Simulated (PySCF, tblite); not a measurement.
**C3H5BN2O2: geometry, infrared bands and NMR shifts**

What infrared bands and NMR shifts should C3H5BN2O2 (`OB(O)c1cc[nH]n1`) show?

Computed with tblite 0.8.0 and PySCF 2.14.0, with density-fitted response routines of our own, on a single molecule in the gas phase. Atoms are numbered from 0 throughout.

**1. The molecule as given**

13 atoms, charge 0, multiplicity 1; geometry from: force field or distance geometry start.

Bonds of the start (Å): O0–B1 1.46, B1–O2 1.44, B1–C3 1.57, C3–C4 1.39, C4–C5 1.38, C5–N6 1.34, N6–N7 1.32, N7–C3 1.34, O0–H8 0.99, O2–H9 1.00, C4–H10 1.07, C5–H11 1.08, N6–H12 1.03.

**2. Geometry optimisation with GFN2-xTB**

What the job is given:

```
{"job": {"kind": "relax", "xc": "GFN2-xTB", "basis": "xTB"}, "charge": 0, "multiplicity": 1}
O     -2.256600    -0.241200     1.324000
B     -1.613600    -0.387300     0.018800
O     -2.387500    -0.765400    -1.141400
C     -0.065700    -0.172900    -0.109400
C      0.798300     0.161900     0.928200
C      2.030400     0.230000     0.312000
N      1.891900    -0.056800    -0.994000
N      0.625500    -0.306300    -1.249100
H     -2.522600     0.712900     1.363000
H     -2.687500     0.100300    -1.532500
H      0.561600     0.340000     1.960400
H      2.971500     0.471500     0.793600
H      2.649700    -0.086100    -1.691300
```

The run is started by

```
> OMP_NUM_THREADS=1 python probes_run.py task.json out
```

This one command runs all jobs of the session in turn.

What it wrote:

```text
step      E/eV     max force
  0    -658.31288    2.577
  1    -658.57343    1.575
  2    -658.67098    0.709
  3    -658.70148    0.773
  4    -658.72833    0.393
  5    -658.74217    0.367
  6    -658.76338    0.621
  7    -658.79588    0.806
  8    -658.83364    0.801
  9    -658.87867    0.856
 10    -658.94348    0.680
 11    -658.99695    1.181
 12    -659.01477    2.247
 13    -659.04264    2.371
 14    -659.12549    0.644
 15    -659.15893    0.466
 16    -659.21647    0.562
 17    -659.24584    0.492
 18    -659.28101    0.533
 19    -659.30572    0.498
 20    -659.34798    0.734
 21    -659.37621    0.926
 22    -659.40974    0.685
 23    -659.45627    0.801
 24    -659.49402    0.481
 25    -659.50826    0.431
 26    -659.53738    0.400
 27    -659.55911    0.437
 28    -659.59237    0.704
 29    -659.59769    1.211
 30    -659.62693    0.369
 31    -659.63405    0.248
 32    -659.64368    0.179
 33    -659.64648    0.174
 34    -659.65277    0.153
 35    -659.65660    0.112
 36    -659.65832    0.118
 37    -659.65935    0.106
 38    -659.66049    0.113
 39    -659.66203    0.119
 40    -659.66402    0.123
 41    -659.66625    0.116
 42    -659.66890    0.138
 43    -659.67248    0.134
 44    -659.67589    0.164
 45    -659.67790    0.122
 46    -659.67880    0.082
 47    -659.67918    0.044
 48    -659.67937    0.035
 49    -659.67953    0.056
 50    -659.67969    0.028
 51    -659.67981    0.025
 52    -659.67987    0.018
 53    -659.67991    0.013
 54    -659.67993    0.012
 55    -659.67994    0.010
 56    -659.67995    0.009
```

Relaxation path: (not every step is listed)

```tsv
step	energy from step 0 (eV)	largest force (eV/Å)
0	0.0000	2.5769
1	-0.2606	1.5754
2	-0.3581	0.7086
3	-0.3886	0.7725
4	-0.4155	0.3929
5	-0.4293	0.3668
6	-0.4505	0.6211
7	-0.4830	0.8063
8	-0.5208	0.8010
12	-0.7019	2.2467
16	-0.9036	0.5622
20	-1.0351	0.7342
24	-1.1811	0.4809
28	-1.2795	0.7039
32	-1.3308	0.1793
36	-1.3454	0.1179
40	-1.3511	0.1227
44	-1.3630	0.1641
48	-1.3665	0.0347
51	-1.3669	0.0250
52	-1.3670	0.0184
53	-1.3670	0.0127
54	-1.3671	0.0121
55	-1.3671	0.0105
56	-1.3671	0.0086
```

Distances of close pairs at the start and the end, largest changes first:

```tsv
bond	before (Å)	after (Å)	change (Å)
O0–B1	1.462	1.361	-0.101
B1–O2	1.445	1.353	-0.092
O2–H9	0.996	0.958	-0.038
O0–H8	0.991	0.958	-0.033
C3–C4	1.391	1.417	+0.026
N6–H12	1.030	1.008	-0.022
C5–H11	1.084	1.072	-0.013
C3–N7	1.340	1.329	-0.011
```

The end geometry stands in the next job.

**3. Vibrational analysis with GFN2-xTB**

What the job is given:

```
{"job": {"kind": "ir", "xc": "GFN2-xTB", "basis": "xTB"}, "charge": 0, "multiplicity": 1}
O     -2.119742     0.204976     1.131726
B     -1.550064    -0.067942    -0.073892
O     -2.264306    -0.370599    -1.182037
C      0.010559    -0.025772    -0.148319
C      0.907629     0.200782     0.925347
C      2.160252     0.145774     0.374446
N      1.980334    -0.100007    -0.942604
N      0.701645    -0.204477    -1.268823
H     -3.076625     0.173914     1.167069
H     -3.218556    -0.386928    -1.096267
H      0.640026     0.375824     1.945975
H      3.136073     0.260320     0.802295
H      2.688386    -0.205377    -1.652644
```

What it wrote:

```text
mode    cm-1     km/mol
  1      32.3      0.16
  2     130.9     11.05
  3     154.3     22.97
  4     331.2      9.39
  5     395.5      0.59
  6     507.4     21.33
  7     514.4      0.12
  8     561.9     23.10
  9     581.6     35.17
 10     590.6    336.81
 11     638.8     84.09
 12     693.6      4.46
 13     790.2      7.53
 14     832.7      8.58
 15     888.8      0.61
 16     920.3    155.20
 17     922.4    124.22
 18     965.4     59.77
 19    1052.6     12.32
 20    1080.7     24.23
 21    1159.0     48.66
 22    1185.3    127.29
 23    1244.2    407.24
 24    1281.2     93.48
 25    1356.2      3.20
 26    1398.1     44.59
 27    1433.8    118.10
 28    1514.5     23.40
 29    3162.5     18.97
 30    3195.7     18.77
 31    3444.3     10.93
 32    3596.8      3.12
 33    3605.3      2.37
```

The strongest bands and the atoms that carry them (share of the mass-weighted mode):

```tsv
cm⁻¹	km/mol	atoms
591	336.8	B1 28 %, H8 25 %, H9 22 %, O0 11 %
639	84.1	H12 64 %
920	155.2	H9 32 %, O2 16 %
922	124.2	H8 29 %, H9 24 %, C4 11 %
1185	127.3	B1 17 %, N6 14 %, C4 12 %, C3 12 %
1244	407.2	B1 68 %, O0 13 %, O2 11 %
1281	93.5	B1 31 %, N7 18 %, N6 14 %
1434	118.1	C3 31 %, C5 27 %, C4 15 %
```

**4. Shielding tensors: PBE0/pcSseg-1**

The job, as its differences from that of step 3:

```diff
@@ -1,2 +1,2 @@
-{"job": {"kind": "ir", "xc": "GFN2-xTB", "basis": "xTB"}, "charge": 0, "multiplicity": 1}
+{"job": {"kind": "nmr", "xc": "PBE0", "basis": "pcSseg-1"}, "charge": 0, "multiplicity": 1}
 O     -2.119742     0.204976     1.131726
```

With the program's defaults for keys left out, this is: GIAO PBE0/pcSseg-1 NMR shielding, non-relativistic, gas phase.

What it wrote:

```text
coarse grid: 11744 points
cycle   1  E = -401.5078844491  dE =  1.641e+00  |g| = 9.214e-01  |ddm| = 3.397e+00
cycle   2  E = -401.3549012322  dE =  1.530e-01  |g| = 1.295e+00  |ddm| = 1.602e+00
cycle   3  E = -401.6676854632  dE = -3.128e-01  |g| = 1.391e-01  |ddm| = 9.831e-01
cycle   4  E = -401.6709411389  dE = -3.256e-03  |g| = 7.282e-02  |ddm| = 1.454e-01
cycle   5  E = -401.6720746152  dE = -1.133e-03  |g| = 1.572e-02  |ddm| = 6.149e-02
cycle   6  E = -401.6721256916  dE = -5.108e-05  |g| = 5.061e-03  |ddm| = 1.524e-02
cycle   7  E = -401.6721304254  dE = -4.734e-06  |g| = 2.206e-03  |ddm| = 5.239e-03
final grid: 116096 points
cycle   8  E = -401.7323646582  dE = -3.968e-05  |g| = 8.102e-03  |ddm| = 2.888e-02
cycle   9  E = -401.7323540364  dE =  1.062e-05  |g| = 1.108e-02  |ddm| = 1.283e-02
cycle  10  E = -401.7323781319  dE = -2.410e-05  |g| = 1.469e-03  |ddm| = 7.644e-03
cycle  11  E = -401.7323785902  dE = -4.583e-07  |g| = 3.764e-04  |ddm| = 1.535e-03
cycle  12  E = -401.7323786167  dE = -2.655e-08  |g| = 1.446e-04  |ddm| = 3.593e-04
cycle  13  E = -401.7323786208  dE = -4.045e-09  |g| = 3.333e-05  |ddm| = 1.155e-04
cycle  14  E = -401.7323786209  dE = -1.681e-10  |g| = 1.922e-05  |ddm| = 3.659e-05
converged SCF energy = -401.7323786209

GIAO shielding tensors (ppm)
atom      isotropic    diamagn.    paramagn.     s11        s22        s33       span
  0 O      219.610     385.878    -166.267    137.481    255.647    265.703    128.222
  1 B       76.594     194.188    -117.594     62.354     76.361     91.066     28.712
  2 O      220.170     384.668    -164.498    138.402    259.857    262.252    123.849
  3 C       37.668     250.874    -213.206    -37.726     10.616    140.115    177.841
  4 C       66.811     253.631    -186.820    -17.614     57.206    160.840    178.454
  5 C       57.478     252.429    -194.951    -22.549     49.688    145.293    167.842
  6 N       39.027     327.506    -288.479    -81.007     72.884    125.205    206.212
  7 N     -100.853     323.193    -424.046   -389.704    -99.938    187.085    576.789
  8 H       28.337      30.198      -1.860     22.520     24.309     38.183     15.663
  9 H       28.301      30.076      -1.775     22.495     24.302     38.106     15.611
 10 H       24.642      31.530      -6.888     21.942     24.469     27.516      5.573
 11 H       24.226      29.988      -5.762     22.120     25.022     25.537      3.417
 12 H       21.905      31.279      -9.374     16.462     23.474     25.778      9.316
```

Run time: 16 s. Hardware: 1 thread of Arm Neoverse V2, shared host; peak memory 0.72 GiB.

The references, computed at this level on geometries of the same kind, shield at (ppm): 1H TMS 31.72, 13C TMS 186.9, 15N NH3 267.7, 17O H2O 336.1, 11B BF3·OEt2 100.1. Their shielding less the atom's gives the shift. The references are single molecules in the gas phase, so shifts against H2O, NH3 or PH3 are not on the usual liquid scales. Atoms listed in one row are averaged.

```tsv
atoms	environment	σ (ppm)	δ (ppm)	δ scaled to CDCl3
C3	substituted aromatic carbon next to a ring nitrogen	37.7	149.3	143.8
C5	aromatic CH next to a ring nitrogen	57.5	129.4	124.4
C4	aromatic CH	66.8	120.1	115.3
H12	hydrogen on a pyrrole-type ring nitrogen	21.90	9.81	–
H11	hydrogen on an aromatic CH next to a ring nitrogen	24.23	7.49	7.17
H10	hydrogen on an aromatic CH	24.64	7.07	6.78
H8, H9	hydrogen on an oxygen bonded to B	28.32	3.40	–
O0, O2	oxygen bonded to B, H	219.9	116.2	–
B1	boron bonded to C, 2 O	76.6	23.5	–
N7	pyridine-type nitrogen of an azole	-100.9	368.6	–
N6	pyrrole-type ring nitrogen	39.0	228.7	–
```

The scaled column applies a straight-line fit of computed shieldings to shifts measured in CDCl3 (root-mean-square error 0.16 ppm for H, 1.9 ppm for C).

Charges from the same density, by scheme (e):

```tsv
atoms	Mulliken	IAO	Hirshfeld	ESP fit
O0, O2	-0.40	-0.54	-0.26	-0.71
B1	0.54	0.49	0.23	0.54
C3	-0.01	-0.08	-0.07	0.36
C4	-0.27	-0.23	-0.10	-0.36
C5	0.18	-0.12	-0.03	-0.25
N6	-0.23	-0.11	-0.01	0.10
N7	-0.25	-0.22	-0.14	-0.53
```

Mayer bond orders: O0–B1 1.22, B1–O2 1.28, B1–C3 0.89, C3–C4 1.30, C4–C5 1.50, C5–N6 1.13, N6–N7 1.23, N7–C3 1.45.

Ring of atoms C3, C4, C5, N6, N7: NICS(0) -13.6, NICS(1) -12.5, NICS(1)zz -32.9 ppm.

**5. Outcome**

| quantity | value |
| --- | --- |
| strongest single infrared mode (GFN2-xTB) | 1244 cm⁻¹, 407 km/mol |
| zero-point energy (GFN2-xTB) | 57.4 kcal/mol |
| 13C shifts against TMS (PBE0/pcSseg-1) | 149.3, 129.4, 120.1 ppm |
| 1H shifts against TMS (PBE0/pcSseg-1) | 9.81, 7.49, 7.07, 3.40 ppm |
| 17O shifts against H2O (PBE0/pcSseg-1) | 116.2 ppm |
| 11B shifts against BF3·OEt2 (PBE0/pcSseg-1) | 23.5 ppm |
| 15N shifts against NH3 (PBE0/pcSseg-1) | 368.6, 228.7 ppm |

Over 56 steps the energy fell by 1.367 eV; of the bonded pairs, O0–B1 changed most, 1.462 to 1.361 Å. All 33 modes are real, so the xTB geometry is a minimum. The strongest single mode, at 1244 cm⁻¹, moves mainly B1. GFN2-xTB is a fitted tight-binding method: band positions and strengths are rough. Its intensities can rank the bands wrongly. At PBE0/pcSseg-1: The widest tensor belongs to N7: span 577 ppm, with a paramagnetic part of -424 ppm. NICS(1)zz of -33 ppm above the planar ring from C3 marks a diatropic (aromatic) ring current.
